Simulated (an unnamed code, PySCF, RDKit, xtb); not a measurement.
# Solving CHKSi, step by step, part 2 of 2

Given the formula CHKSi and nothing else, which arrangement of the atoms is the most stable in the gas at 298.15 K, and what are its properties?

xtb, the unnamed code and PySCF; isolated molecules. The steps go on from the part before.

## (13) Frequencies after a tight-binding relaxation (GFN2-xTB)

start.xyz

```xyz
4
c015
C     -0.818856     0.343985    -0.238819
K      1.933437     0.418995    -0.263163
Si    -0.773113    -1.068104     0.603706
H     -1.070709     1.248424    -0.780114
```

Command:

```sh
xtb start.xyz --gfn 2 --ohess tight
```

The program printed, cut to the lines that bear on the results:

```text
* xtb version 6.7.1
[...]
          :  # basis functions                  19          :
[...]
          :  # electrons                        10          :
[...]
          :  Hamiltonian                  GFN2-xTB          :
[...]
          :  net charge                          0          :
          :  unpaired electrons                  0          :
[...]
   *** convergence criteria satisfied after 19 iterations ***
[...]
   *** GEOMETRY OPTIMIZATION CONVERGED AFTER 11 ITERATIONS ***
[...]
   *** convergence criteria satisfied after 3 iterations ***
[...]
         ::                     SUMMARY                     ::
         :::::::::::::::::::::::::::::::::::::::::::::::::::::
         :: total energy              -4.443916073533 Eh    ::
         :: gradient norm              0.000235122157 Eh/a0 ::
         :: HOMO-LUMO gap              1.291839644446 eV    ::
         ::.................................................::
         :: SCC energy                -4.509442462509 Eh    ::
         :: -> isotropic ES            0.034529060043 Eh    ::
         :: -> anisotropic ES          0.011776659201 Eh    ::
         :: -> anisotropic XC         -0.004965532508 Eh    ::
         :: -> dispersion             -0.001852589130 Eh    ::
         :: repulsion energy           0.065526388976 Eh    ::
         :: add. restraining           0.000000000000 Eh    ::
         :: total charge               0.000000000000 e     ::
         :::::::::::::::::::::::::::::::::::::::::::::::::::::
[...]
         5        2.0000           -0.2287262              -6.2240 (HOMO)
         6                         -0.1812516              -4.9321 (LUMO)
[...]
     #   Z          covCN         q      C6AA      α(0)
     1   6 C        2.548    -0.398    39.802    10.311
     2  19 K        1.548     0.318   160.039    40.084
     3  14 Si       1.698     0.114   198.856    29.978
     4   1 H        0.925    -0.034     3.729     3.020
[...]
molecular dipole:
                 x           y           z       tot (Debye)
 q only:        1.633      -0.516       0.320
   full:        2.098      -0.511       0.320       5.547
molecular quadrupole (traceless):
[...]
          | TOTAL ENERGY               -4.443916073452 Eh   |
          | TOTAL ENTHALPY             -4.425959532998 Eh   |
          | TOTAL FREE ENERGY          -4.459649422224 Eh   |
          | GRADIENT NORM               0.000235186607 Eh/α |
[...]
```

## (14) Electronic excitations (TD-CAM-B3LYP/def2-SVPD)

An in-house driver calls PySCF's response routines at TD-CAM-B3LYP/def2-SVPD; it has no typed input.

The program printed:

```text
coarse grid: 5744 points
cycle   1  E = -927.7172062951  dE =  5.238e-02  |g| = 5.712e-01  |ddm| = 2.294e+00
cycle   2  E = -927.4825252459  dE =  2.347e-01  |g| = 9.676e-01  |ddm| = 1.988e+00
cycle   3  E = -927.8173911805  dE = -3.349e-01  |g| = 9.426e-02  |ddm| = 1.319e+00
cycle   4  E = -927.8205426108  dE = -3.151e-03  |g| = 2.745e-02  |ddm| = 1.793e-01
cycle   5  E = -927.8208423055  dE = -2.997e-04  |g| = 2.522e-03  |ddm| = 5.950e-02
cycle   6  E = -927.8208486901  dE = -6.385e-06  |g| = 5.883e-04  |ddm| = 1.100e-02
final grid: 41184 points
cycle   7  E = -927.8567278969  dE = -4.343e-06  |g| = 1.338e-03  |ddm| = 1.669e-02
cycle   8  E = -927.8567269472  dE =  9.497e-07  |g| = 2.263e-03  |ddm| = 4.454e-03
cycle   9  E = -927.8567284886  dE = -1.541e-06  |g| = 1.744e-04  |ddm| = 2.446e-03
cycle  10  E = -927.8567285051  dE = -1.645e-08  |g| = 5.403e-05  |ddm| = 3.925e-04
cycle  11  E = -927.8567285084  dE = -3.297e-09  |g| = 1.601e-05  |ddm| = 2.292e-04
cycle  12  E = -927.8567285088  dE = -4.777e-10  |g| = 3.789e-06  |ddm| = 9.103e-05
converged SCF energy = -927.8567285088

Static polarisability (au): isotropic 75.938, principal 61.912 74.386 91.515

Singlet excitations
state   eV       nm        f      main configurations
  1   2.8210    439.5   0.01523   H->L 0.83
  2   3.2427    382.3   0.00406   H->L+5 0.55, H->L+1 0.28, H->L 0.09
  3   3.2722    378.9   0.11950   H-1->L 0.91
  4   3.7544    330.2   0.01948   H-1->L+5 0.33, H-1->L+1 0.27, H->L+6 0.27
  5   4.0944    302.8   0.00709   H-1->L+6 0.61, H-1->L+2 0.27
  6   4.3270    286.5   0.00950   H->L+1 0.55, H->L+5 0.17, H->L+3 0.14
  7   4.3307    286.3   0.04786   H->L+2 0.86
  8   4.4037    281.5   0.02630   H-2->L 0.69, H-1->L+1 0.13

Triplet excitations (Tamm-Dancoff, eV): 2.6783 2.6834 3.0121
```

The roots found:

```
excited state  energy (eV)  strength
            1        2.821    0.0152
            2        3.243    0.0041
            3        3.272    0.1195
            4        3.754    0.0195
            5        4.094    0.0071
            6        4.327    0.0095
            7        4.331    0.0479
            8        4.404    0.0263
```

## (15) NMR shieldings (GIAO PBE0/pcSseg-1)

An in-house driver calls PySCF's response routines at GIAO PBE0/pcSseg-1; it has no typed input.

The program printed:

```text
coarse grid: 5744 points
cycle   1  E = -927.4895434170  dE =  1.099e-01  |g| = 6.623e-01  |ddm| = 2.000e+00
cycle   2  E = -926.7736585160  dE =  7.159e-01  |g| = 1.392e+00  |ddm| = 2.099e+00
cycle   3  E = -927.6090880545  dE = -8.354e-01  |g| = 2.185e-01  |ddm| = 1.805e+00
cycle   4  E = -927.6254652965  dE = -1.638e-02  |g| = 8.106e-02  |ddm| = 3.380e-01
cycle   5  E = -927.6277248509  dE = -2.260e-03  |g| = 8.152e-03  |ddm| = 1.273e-01
cycle   6  E = -927.6277402091  dE = -1.536e-05  |g| = 1.570e-03  |ddm| = 9.863e-03
cycle   7  E = -927.6277409424  dE = -7.333e-07  |g| = 4.547e-04  |ddm| = 2.898e-03
final grid: 41184 points
cycle   8  E = -927.6307060790  dE = -4.056e-06  |g| = 4.367e-03  |ddm| = 8.712e-03
cycle   9  E = -927.6306805300  dE =  2.555e-05  |g| = 9.802e-03  |ddm| = 1.123e-02
cycle  10  E = -927.6307102566  dE = -2.973e-05  |g| = 1.406e-03  |ddm| = 9.161e-03
cycle  11  E = -927.6307108719  dE = -6.154e-07  |g| = 1.541e-04  |ddm| = 1.655e-03
cycle  12  E = -927.6307108799  dE = -7.936e-09  |g| = 2.243e-05  |ddm| = 2.474e-04
cycle  13  E = -927.6307108800  dE = -1.305e-10  |g| = 5.817e-06  |ddm| = 2.576e-05
converged SCF energy = -927.6307108800

GIAO shielding tensors (ppm)
atom      isotropic    diamagn.    paramagn.     s11        s22        s33       span
  0 C       35.338     261.359    -226.021    -89.571    -66.817    262.402    351.973
  1 K     1197.403    1328.676    -131.273   1093.927   1175.063   1323.217    229.290
  2 Si     333.605     882.459    -548.854     43.305    122.127    835.384    792.079
  3 H       29.288      31.617      -2.329     22.027     23.352     42.486     20.460
```

Isotropic shieldings (absolute, not shifts):

```
atoms  shielding (ppm)
   C1             35.3
   K2           1197.4
  Si3            333.6
   H4            29.29
```

## (16) The cation at the same geometry (PBE0/def2-TZVPD)

input.yaml

```yaml
basis:
  gaussian:
    orbitals: def2-TZVPD
crystal:
  periodic: [false, false, false]
  atoms:
    - symbol: C
      position_ang: [-0.818856, 0.343985, -0.238819]
    - symbol: K
      position_ang: [1.933437, 0.418995, -0.263163]
    - symbol: Si
      position_ang: [-0.773113, -1.068104, 0.603706]
    - symbol: H
      position_ang: [-1.070709, 1.248424, -0.780114]
total_charge: 1
magnetization:
  spin_polarized: true
  initial_magnetization: 1
hamiltonian:
  xc: {name: PBE0}
```

Command:

```sh
dft run input.yaml --threads 2 --pin off --max-ram 4350MiB --events-out events.jsonl --progress --plain --runs-dir runs
```

The program printed:

```text
Warning: RAYON_NUM_THREADS=2 ignored (pool sized by the plan → 2); use --threads N
Functional definition: PBE0
  name "PBE0"
  parameter a = 0.25
  parameter kappa = 0.804
  parameter beta = 0.06672455060314922
  exchange = (1 - a)*pbe_x(kappa = kappa, mu = beta*pi^2/3) + a*exact_x
  correlation = pbe_c(beta = beta)
896 factors; their error is unknown
mean field evaluation 1: about -25206.6391 eV, gradient 7.5e1 eV
mean field evaluation 2: about -25096.6031 eV, gradient 1.1e2 eV
mean field evaluation 4: about -25234.2055 eV, gradient 2.3e1 eV
mean field evaluation 8: about -25238.0901 eV, gradient 1.8e-1 eV
mean field evaluation 16: about -25238.1813 eV, gradient 4.7e-3 eV
mean field evaluation 32: about -25238.1813 eV, gradient 1.0e-5 eV
mean field -25238.18133202 eV, -927.4860568980 hartree, gradient 1.1e-5 eV, S^2 0.756291; 4 other end points of the search recorded, 0 dependent functions left out
reference -25238.18136655 eV, -927.4860581670 hartree; 20, 19 occupied and 105, 106 virtual orbitals, 896 factors
Total energy: -25238.18136655 eV, -927.4860581670 hartree
```

Run time: 11 s. Hardware: 2 threads of Intel Xeon at 2.70GHz, shared host.

Difference from the parent: 6.75 eV.

## (17) The anion at the same geometry (PBE0/def2-TZVPD)

Edit input.yaml of step 16 so:

```diff
@@ -1,4 +1 @@
-basis:
-  gaussian:
-    orbitals: def2-TZVPD
 crystal:
@@ -14,3 +11,5 @@
       position_ang: [-1.070709, 1.248424, -0.780114]
-total_charge: 1
+basis:
+  gaussian:
+    orbitals: def2-TZVPD
 magnetization:
@@ -20 +19,4 @@
   xc: {name: PBE0}
+scf:
+  lower_state_search: "off"
+total_charge: -1
```

Command:

```sh
dft run input.yaml --threads 2 --pin off --max-ram 4350MiB --events-out events.jsonl --progress --plain --runs-dir runs
```

The program printed, cut to the lines that bear on the results:

```text
Warning: RAYON_NUM_THREADS=2 ignored (pool sized by the plan → 2); use --threads N
Functional definition: PBE0
  name "PBE0"
[...]
896 factors; their error is unknown
[...]
mean field -25245.51285577 eV, -927.7554854262 hartree, gradient 1.5e-6 eV, S^2 0.750312; 0 other end points of the search recorded, 0 dependent functions left out
reference -25245.51290084 eV, -927.7554870828 hartree; 21, 20 occupied and 104, 105 virtual orbitals, 896 factors
Total energy: -25245.51290084 eV, -927.7554870828 hartree
Checks for a lower state left out: stability, starts, cluster_reference, orbital_swaps, neighbouring_geometries, increment
```

Wall time 2.4 s (2 threads of Intel Xeon at 2.70GHz, shared host).

Parent less the species with the added electron: 0.59 eV.

## (18) The triplet at the same geometry (PBE0/def2-TZVPD)

input.yaml

```yaml
crystal:
  periodic: [false, false, false]
  atoms:
    - {symbol: C, position_ang: [-0.818856, 0.343985, -0.238819]}
    - {symbol: K, position_ang: [1.933437, 0.418995, -0.263163]}
    - {symbol: Si, position_ang: [-0.773113, -1.068104, 0.603706]}
    - {symbol: H, position_ang: [-1.070709, 1.248424, -0.780114]}
basis:
  gaussian:
    orbitals: def2-TZVPD
magnetization:
  spin_polarized: true
  initial_magnetization: 2
hamiltonian:
  xc: {name: PBE0}
```

Command:

```sh
dft run input.yaml --threads 2 --pin off --max-ram 4350MiB --events-out events.jsonl --progress --plain --runs-dir runs
```

The program printed:

```text
Warning: RAYON_NUM_THREADS=2 ignored (pool sized by the plan → 2); use --threads N
Functional definition: PBE0
  name "PBE0"
  parameter a = 0.25
  parameter kappa = 0.804
  parameter beta = 0.06672455060314922
  exchange = (1 - a)*pbe_x(kappa = kappa, mu = beta*pi^2/3) + a*exact_x
  correlation = pbe_c(beta = beta)
896 factors; their error is unknown
mean field evaluation 1: about -25225.3689 eV, gradient 5.4e1 eV
mean field evaluation 2: about -25151.2531 eV, gradient 8.9e1 eV
mean field evaluation 4: about -25241.1145 eV, gradient 6.8e0 eV
mean field evaluation 8: about -25242.1334 eV, gradient 1.9e0 eV
mean field evaluation 16: about -25242.3717 eV, gradient 1.1e-2 eV
mean field evaluation 32: about -25242.3848 eV, gradient 1.5e-1 eV
mean field -25242.38481320 eV, -927.6405319820 hartree, gradient 9.5e-6 eV, S^2 2.011978; 8 other end points of the search recorded, 0 dependent functions left out
reference -25242.38485728 eV, -927.6405336021 hartree; 21, 19 occupied and 104, 106 virtual orbitals, 896 factors
Total energy: -25242.38485728 eV, -927.6405336021 hartree
```

It took 16 s on 2 threads of Intel Xeon at 2.70GHz, shared host.

It lies 2.54 eV above the singlet.

## (19) Stability of the closed-shell solution (PBE0/def2-SVP)

calc.py

```python
# [CH]1=[Si+][K-]1
from pyscf import gto, dft

mol = gto.M(
    atom='''
C       -0.818856       0.343985      -0.238819
K        1.933437       0.418995      -0.263163
Si      -0.773113      -1.068104       0.603706
H       -1.070709       1.248424      -0.780114
''',
    basis='def2-svp',
    max_memory=3100,
    spin=0,
    verbose=3,
)

calc0 = dft.RKS(mol)
calc0.xc = 'pbe0'
calc0 = calc0.density_fit(auxbasis='def2-universal-jkfit')
calc0.grids.level = 3
calc0.max_cycle = 100
calc0.kernel()
if not calc0.converged:
    calc0 = calc0.newton().run(calc0.mo_coeff, calc0.mo_occ)

e_final = calc0.e_tot
print('E(%s) = %.9f' % ('PBE0', e_final))
mo_i, mo_e, stable_i, stable_e = calc0.stability(internal=True, external=True, return_status=True)
print('stable: internal', stable_i, 'external', stable_e)
```

Command:

```sh
OMP_NUM_THREADS=2 python calc.py
```

The program printed:

```text
converged SCF energy = -927.511187220283
E(PBE0) = -927.511187220
<class 'pyscf.df.df_jk.DFRKS'> wavefunction is stable in the internal stability analysis
<class 'pyscf.df.df_jk.DFRKS'> wavefunction is stable in the real -> complex stability analysis
<class 'pyscf.df.df_jk.DFRKS'> wavefunction is stable in the RHF/RKS -> UHF/UKS stability analysis
stable: internal True external True
```

## (20) Outcome

What follows sums up all 2 parts.

| quantity | value |
| --- | --- |
| lowest structure found | [CH]1[Si][K]1 ‡, singlet, Cs |
| next finalist | [CH]1[Si][K]1 ‡, triplet, 52.4 kcal/mol higher in G |
| share at equilibrium, among the finalists | 100.0 % |
| funnel | 24 starts, 4 minima at GFN2-xTB, 6 screening runs, 3 relaxed, 2 ranked |
| harmonic wavenumbers, lowest and highest (PBE0-D4/def2-TZVP) | 139 and 3228 cm⁻¹ |
| rotational constants, same geometry | 0.7138, 0.09329, 0.08251 cm⁻¹ |
| dipole moment (PBE0/def2-TZVPD) | 9.66 D |
| HOMO energy (PBE0/def2-TZVPD) | -4.92 eV |
| LUMO energy (PBE0/def2-TZVPD) | -1.36 eV |
| HOMO–LUMO gap (PBE0/def2-TZVPD) | 3.56 eV |
| lowest excitation (TD-CAM-B3LYP/def2-SVPD) | 2.82 eV (f = 0.015) |
| lowest triplet excitation, same level, Tamm-Dancoff | 2.68 eV |
| vertical ionisation energy | 6.75 eV |
| vertical electron affinity | 0.59 eV |
| vertical triplet less singlet | +2.54 eV |

**Reading.** The lowest structure found is `[CH]1[Si][K]1` ‡. The margin of 52.4 kcal/mol over the next finalist is beyond the usual error of the last level; it says nothing of structures that weren't ranked. HF/STO-3G, r2SCAN-D4/def2-SVP, PBE0-D4/def2-TZVP, HF/def2-TZVPP and MP2/def2-TZVPP already put its bonding pattern lowest among the structures in one piece. A large T1 diagnostic among the finalists warns that one reference determinant may not suffice. It concerns: the finalist [CH]1[Si][K]1 ‡ (triplet). Lowest found is not proven lowest: the search is finite, and each finalist counts with one conformer. Bonds to the alkali or alkaline-earth atom are largely ionic, and its place along soft bends is ill-defined. The lowest isomer need not be the one that is made and kept in a bottle, which depends on barriers.

‡ marks the bonded skeleton alone, with all bonds drawn single: no Lewis structure was assigned that passes a check against the bond lengths.
